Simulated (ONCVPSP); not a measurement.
**Pseudopotential generation for O: ONCV, PBEsol**

Do these settings give a usable potential? It is generated, then checked for transferability, scattering, ghosts and hardness.

Method: ONCVPSP 4.0.1.1 (patched build), PBEsol, scalar-relativistic.

**1. The design**

The settings as typed:

| Item | Value |
| --- | --- |
| element | oxygen (O, Z = 8) |
| type | optimised norm-conserving Vanderbilt (ONCV) |
| frozen core | [He] |
| valence charge | 6 |
| reference configuration | 2s2 2p2 (charge +2) |
| partial waves | 2s: rc 0.80 bohr, ncon 4, nbas 8, qcut 7.2 1/bohr, 1 projector; 2p: rc 1.55 bohr, ncon 4, nbas 8, qcut 10.1 1/bohr, 2 projectors, debl 3.7 Ha; d scattering state at 0.07 Ha: rc 1.20 bohr, ncon 4, nbas 8, qcut 6.7 1/bohr, 2 projectors, debl 2.3 Ha |
| local potential | polynomial inside 0.65 bohr (lpopt 2, dvloc0 1 Ha) |
| core correction | Teter function, fcfact 3, rcfact 1.05 |

The nodes and maxima of the atom's own shells, from an earlier all-electron run, set the scale for the radii.

All-electron outer shells of the reference configuration (PBEsol, scalar-relativistic, ld1.x):

| shell | level (eV) | outermost node (bohr) | outermost maximum (bohr) |
| --- | --- | --- | --- |
| 1s | -555.75 | – | 0.13 |
| 2s | -58.13 | 0.28 | 0.84 |
| 2p | -43.11 | – | 0.75 |

**2. The generation run**

O.dat

```
# ATOM AND REFERENCE CONFIGURATION
# atsym  z   nc   nv     iexc    psfile
  O 8.00    1    2  -116133      upf
#
#   n    l    f
    1    0    2.00
    2    0    2.00
    2    1    2.00
#
# PSEUDOPOTENTIAL AND OPTIMIZATION
# lmax
    2
#
#   l,   rc,      ep,       ncon, nbas, qcut
    0    0.80    0.00    4    8    7.20
    1    1.55    0.00    4    8   10.10
    2    1.20    0.07    4    8    6.70
#
# LOCAL POTENTIAL
# lloc, lpopt,  rc(5),   dvloc0
    4    2    0.65    1.00
#
# VANDERBILT-KLEINMAN-BYLANDER PROJECTORs
# l, nproj, debl
    0    1    2.80
    1    2    3.70
    2    2    2.30
#
# MODEL CORE CHARGE
# icmod, fcfact, rcfact
    3    3.00    1.05
#
# LOG DERIVATIVE ANALYSIS
# epsh1, epsh2, depsh
   -4.00    5.00    0.02
#
# OUTPUT GRID
# rlmax, drl
    6.00    0.01
#
# TEST CONFIGURATIONS
# ncnf
    4
# nvcnf
#   n    l    f
    2
    2    0    2.00
    2    1    4.00
#
    2
    2    0    2.00
    2    1    3.00
#
    2
    2    0    2.00
    2    1    1.00
#
    2
    2    0    2.00
    2    1    0.00
#
```

Run with:

```sh
oncvpsp.x < O.dat > O.out
```

Output in O.out (without the consistency checks and plot data):

```text
ONCVPSP  (Optimized Norm-Conservinng Vanderbilt PSeudopotential)
scalar-relativistic version 4.0.1.1, modified

#   n    l    f        energy (Ha)
    1    0    2.00    -2.0423566E+01
    2    0    2.00    -2.1362919E+00
    2    1    2.00    -1.5842894E+00

Reference configufation results
  iterations    22
  all-electron total energy (Ha)   -7.29173588D+01

Begin loop to  construct optimized pseudo wave functions
and semi-local pseudopoentials for all angular momenta

Calculating optimized projector #   1

 for l=   0

    Fraction of norm inside rc  0.329506
    Optimizing pswf for qcut=   7.19 a_B^-1,  ecut=  25.86 Ha
    Residual kinetic energy error=  1.09D-02 Ha

    Energy error per electron        Cutoff
         Ha          eV             Ha
         0.01000     0.27211       26.59
         0.00100     0.02721      150.35
         0.00010     0.00272      263.24
         0.00001     0.00027      308.74

   Wellstate for l =  1  n =  5
     eigenvalue =   2.1157
     asymptotic potential =   2.6157
     half-point radius =  3.6021

Calculating optimized projector #   1

 for l=   1

    Fraction of norm inside rc  0.867594
    Optimizing pswf for qcut=  10.09 a_B^-1,  ecut=  50.95 Ha
    Residual kinetic energy error=  6.08D-08 Ha

    Energy error per electron        Cutoff
         Ha          eV             Ha
         0.01000     0.27211       25.35
         0.00100     0.02721       32.50
         0.00010     0.00272       38.12
         0.00001     0.00027       42.88

Calculating optimized projector #   2

 for l=   1

    Fraction of norm inside rc  0.081343
    Optimizing pswf for qcut=  10.09 a_B^-1,  ecut=  50.95 Ha
    Residual kinetic energy error=  7.37D-07 Ha

    Energy error per electron        Cutoff
         Ha          eV             Ha
         0.01000     0.27211       25.01
         0.00100     0.02721       33.67
         0.00010     0.00272       40.63
         0.00001     0.00027       45.82

   Wellstate for l =  2  n =  3
     eigenvalue =   0.0700
     asymptotic potential =   0.5700
     half-point radius =  2.2488

   Wellstate for l =  2  n =  5
     eigenvalue =   2.3700
     asymptotic potential =   2.8700
     half-point radius =  3.2650

Calculating optimized projector #   1

 for l=   2

    Fraction of norm inside rc  0.068007
    Optimizing pswf for qcut=   6.70 a_B^-1,  ecut=  22.43 Ha
    Residual kinetic energy error=  3.41D-04 Ha

    Energy error per electron        Cutoff
         Ha          eV             Ha
         0.01000     0.27211        9.73
         0.00100     0.02721       18.31
         0.00010     0.00272       40.80
         0.00001     0.00027      144.30

Calculating optimized projector #   2

 for l=   2

    Fraction of norm inside rc  0.075916
    Optimizing pswf for qcut=   6.70 a_B^-1,  ecut=  22.43 Ha
    Residual kinetic energy error=  1.46D-03 Ha

    Energy error per electron        Cutoff
         Ha          eV             Ha
         0.01000     0.27211       15.18
         0.00100     0.02721       23.79
         0.00010     0.00272       42.39
         0.00001     0.00027      104.97

Construct Vanderbilt / Kleinmman-Bylander projectors

B matrix Hermiticity error, ll=   1
   1   2    1.0289E-04

  Orthonormal projector coefficients -3.1730E+00 -9.0133E-01

B matrix Hermiticity error, ll=   2
   1   2   -3.5284E-05

  Orthonormal projector coefficients -1.1562E+01 -1.5906E+00

Model core correction analysis
  based on d2Exc/dn_idn_j

d2excae - all-electron derivatives

   -7.307579D-02   -6.756278D-02
   -6.756673D-02   -7.067003D-02

d2excps - pseudofunction derivatives with no core correction

   -7.256839D-02   -7.202265D-02
   -7.202248D-02   -7.422687D-02

rms 2nd derivative error    3.628110E-03

rmatch, rhocmatch    0.3968    8.7764

Teter function model core charge with specified parameters

d2excps - pseudofunction derivatives with core correction

   -7.163466D-02   -7.191593D-02
   -7.191459D-02   -7.421264D-02

rms 2nd derivative error    3.622181E-03

Pseudoatom total energy  -13.861725

Diagnostic tests using Vanderbilt-Kleinman-Bylander pseudopotentials
  1 or more projectors used as specified by nproj input data

   l    rcore       rmatch      e in        delta e   norm test  slope test

   0   0.8037126   0.8281151  -2.1362919  -0.0000276   1.0000008   0.9990281

   1   1.5519534   1.5990740  -1.5842894  -0.0000031   1.0000336   1.0000442
   1   1.5519534   1.5990740   2.1157106   0.0000456   1.0000689   1.0000689

   2   1.2071562   1.2438081   0.0700000   0.0000302   1.0000723   1.0000723
   2   1.2071562   1.2438081   2.3700000   0.0000471   1.0001624   1.0001624

 Testing for bound ghosts
   n   l    E NL Schr. Eq   E Basis Diag.   E Cutoff

   1   0       -2.136320       -2.090317    288.68

   2   1       -1.584293       -1.584198    125.82

   3   2       -0.286251        0.026842    234.46

 Testing for highly-localized positive-energy ghosts
       l    <radius>/rc     E Basis Diag.   E Cutoff

Test configuration 0

   n   l     f        eae           eps        diff
   1   0  2.0000  -20.42356599
   2   0  2.0000   -2.13629191   -2.13631950   -2.76D-05
   2   1  2.0000   -1.58428943   -1.58429258   -3.15D-06

    Total energies and differences
      AE_ref= -7.29173588D+01  AE_tst= -7.29173588D+01  dif=  0.00D+00
      PS_ref= -1.38617250D+01  PS_tst= -1.38617250D+01  dif= -1.24D-14
      PSP excitation error=  1.24D-14

Test configuration 1

   n   l     f        eae           eps        diff
   1   0  2.0000  -18.84405558
   2   0  2.0000   -0.87494968   -0.87233395    2.62D-03
   2   1  4.0000   -0.32979645   -0.33309107   -3.29D-03

    Total energies and differences
      AE_ref= -7.29173588D+01  AE_tst= -7.47488464D+01  dif= -1.83D+00
      PS_ref= -1.38617250D+01  PS_tst= -1.57009536D+01  dif= -1.84D+00
      PSP excitation error=  7.74D-03

Test configuration 2

   n   l     f        eae           eps        diff
   1   0  2.0000  -19.53636641
   2   0  2.0000   -1.45099116   -1.45127298   -2.82D-04
   2   1  3.0000   -0.89529505   -0.90020970   -4.91D-03

    Total energies and differences
      AE_ref= -7.29173588D+01  AE_tst= -7.41476423D+01  dif= -1.23D+00
      PS_ref= -1.38617250D+01  PS_tst= -1.50952874D+01  dif= -1.23D+00
      PSP excitation error=  3.28D-03

Test configuration 3

   n   l     f        eae           eps        diff
   1   0  2.0000  -21.48996181
   2   0  2.0000   -2.91170515   -2.90465249    7.05D-03
   2   1  1.0000   -2.37983204   -2.36220792    1.76D-02

    Total energies and differences
      AE_ref= -7.29173588D+01  AE_tst= -7.09436692D+01  dif=  1.97D+00
      PS_ref= -1.38617250D+01  PS_tst= -1.18954184D+01  dif=  1.97D+00
      PSP excitation error=  7.38D-03

Test configuration 4

   n   l     f        eae           eps        diff
   1   0  2.0000  -22.72444257
   2   0  2.0000   -3.76251126   -3.73555654    2.70D-02

    Total energies and differences
      AE_ref= -7.29173588D+01  AE_tst= -6.81270259D+01  dif=  4.79D+00
      PS_ref= -1.38617250D+01  PS_tst= -9.11374428D+00  dif=  4.75D+00
      PSP excitation error=  4.24D-02
```

It took 4.5 s on 1 thread of Neoverse-N1, shared host.

Partial waves on a coarse radial grid (AE all-electron, PS pseudo):

```
r (bohr)    2s AE   2s PS
   0.078  -0.4450  0.0914
   0.155  -0.3958  0.1823
   0.232  -0.1584  0.2846
   0.310   0.1290  0.4037
   0.388   0.3975  0.5272
   0.465   0.6180  0.6494
   0.542   0.7871  0.7761
   0.620   0.9073  0.8960
   0.698   0.9818  0.9796
   0.775   1.0182  1.0182
   0.852   1.0250  1.0250
   0.930   1.0086  1.0086
   1.008   0.9750  0.9750
   1.085   0.9299  0.9299
   1.162   0.8769  0.8769
   1.240   0.8185  0.8185
   1.318   0.7579  0.7579
   1.395   0.6977  0.6977
   1.472   0.6387  0.6387
   1.550   0.5810  0.5810
   1.628   0.5261  0.5261
   1.705   0.4753  0.4753
   1.782   0.4279  0.4279
   1.860   0.3836  0.3836
   1.938   0.3430  0.3430
   2.015   0.3064  0.3064
```

Densities times 4π (e/bohr³); a dash where the program caps the true core:

```
r (bohr)  pseudo valence  true core  model core
   0.078           3.108          –       23.55
   0.232           5.612          –       9.568
   0.388           8.527      10.02       1.259
   0.542           9.376      1.075     0.02266
   0.698           8.136      0.117    0.000548
   0.852           5.661    0.01343   5.016e-06
   1.008           3.523   0.001535   2.248e-06
   1.162           2.111   0.000184   1.894e-06
   1.318           1.234  2.176e-05           0
   1.472          0.7182  2.696e-06           0
   1.628          0.4104  3.002e-07           0
   1.782          0.2344          0           0
   1.938          0.1324          0           0
```

**3. The configuration tests of the same run**

Energies count from the reference configuration 2s2 2p2; the error is all-electron less pseudo.

```tsv
valence configuration	charge	ΔE all-electron (eV)	error AE − PS (meV)
2s2 2p4	0	-49.837	+211
2s2 2p3	+1	-33.478	+89
2s2 2p1	+3	53.707	+201
2s2 2p0	+4	130.353	+1154
```

**4. Scattering by logarithmic derivatives**

Taken from the files of the generation run. The phase is arctan(r·R′/R) of the radial function R, unwrapped, with energies in Ha. A pole is an energy at which the radial function vanishes at the test radius. The pseudo phase is shifted by a multiple of π to meet the all-electron one at the reference energy. Levels narrower than the energy grid can be missing from the poles. The last column is the largest difference on the grid between −0.5 and +0.5 Ha.

| channel | radius (bohr) | reference (Ha) | poles AE | poles PS | window around the reference with phases within 0.05 rad (Ha) | largest difference near zero (rad) |
| --- | --- | --- | --- | --- | --- | --- |
| s | 0.81 | -2.14 | none | none | the whole range | 0.007 |
| p | 1.57 | -1.58 | -1.06 | -1.06 | the whole range | 0.001 |
| d | 1.22 | 0.07 | none | none | the whole range | 0.000 |

Phases (rad) along the scan:

```
E (Ha)    s AE    s PS    d AE    d PS
 -3.98  -0.088  -0.096   1.176   1.176
 -3.50  -0.279  -0.284   1.144   1.144
 -3.02  -0.463  -0.465   1.104   1.104
 -2.54  -0.629  -0.629   1.054   1.054
 -2.06  -0.772  -0.772   0.988   0.988
 -1.58  -0.892  -0.893   0.901   0.901
 -1.10  -0.992  -0.994   0.779   0.779
 -0.62  -1.076  -1.079   0.603   0.603
 -0.14  -1.145  -1.150   0.348   0.348
  0.34  -1.204  -1.211   0.002   0.002
  0.82  -1.255  -1.264  -0.382  -0.382
  1.30  -1.298  -1.309  -0.711  -0.711
  1.78  -1.336  -1.350  -0.949  -0.949
  2.26  -1.369  -1.386  -1.113  -1.113
  2.74  -1.399  -1.419  -1.229  -1.229
  3.22  -1.426  -1.449  -1.314  -1.314
  3.70  -1.450  -1.477  -1.379  -1.379
  4.18  -1.472  -1.504  -1.432  -1.432
  4.66  -1.493  -1.530  -1.476  -1.476
```

**5. Plane-wave cutoff and ghosts**

Read off the output, the cutoffs (Ha) at which the residual kinetic energy of the hardest occupied pseudo-wave falls to 1 and 0.1 mHa per electron: 150 Ha and 263 Ha.

The program's own ghost test: no bound ghost flagged; no localised positive-energy state flagged.

Cutoff (Ha) at which the first wave of each channel reaches a given error (Ha per electron):

```
  error      s     p      d
1.0e-02   26.6  25.3    9.7
3.2e-03   60.0  28.9   14.1
1.0e-03  150.4  32.5   18.3
3.2e-04  238.0  35.5   22.9
1.0e-04  263.2  38.1   40.8
3.2e-05  281.9  40.8   92.6
1.0e-05  308.7  42.9  144.3
```

**6. Outcome**

| quantity | value |
| --- | --- |
| cutoffs for 1 and 0.1 mHa per electron, occupied waves | 150 Ha and 263 Ha |
| bound ghosts | none found |
| GHOST(+) flags | none at low energy |
| largest test error (AE − PS) | +1154 meV, for 2s2 2p0 |
| largest phase difference near zero energy, channels read | 0.007 rad |
| rms error of d²Exc/dn², without and with the model core | 3.63 and 3.62 mHa |

What this shows: By total energies transferability is poor: the largest error is 1154 meV on 130.4 eV, for 2s2 2p0. It counts as very hard, with 150 Ha needed at the looser tolerance. At the looser tolerance the 2s wave is the slowest; 2p needs 32 Ha. It is free of bound ghosts as far as tested. Near zero energy the phases of the channels with partial waves agree within 0.007 rad. These are tests on the free atom; a crystal test is still owed.
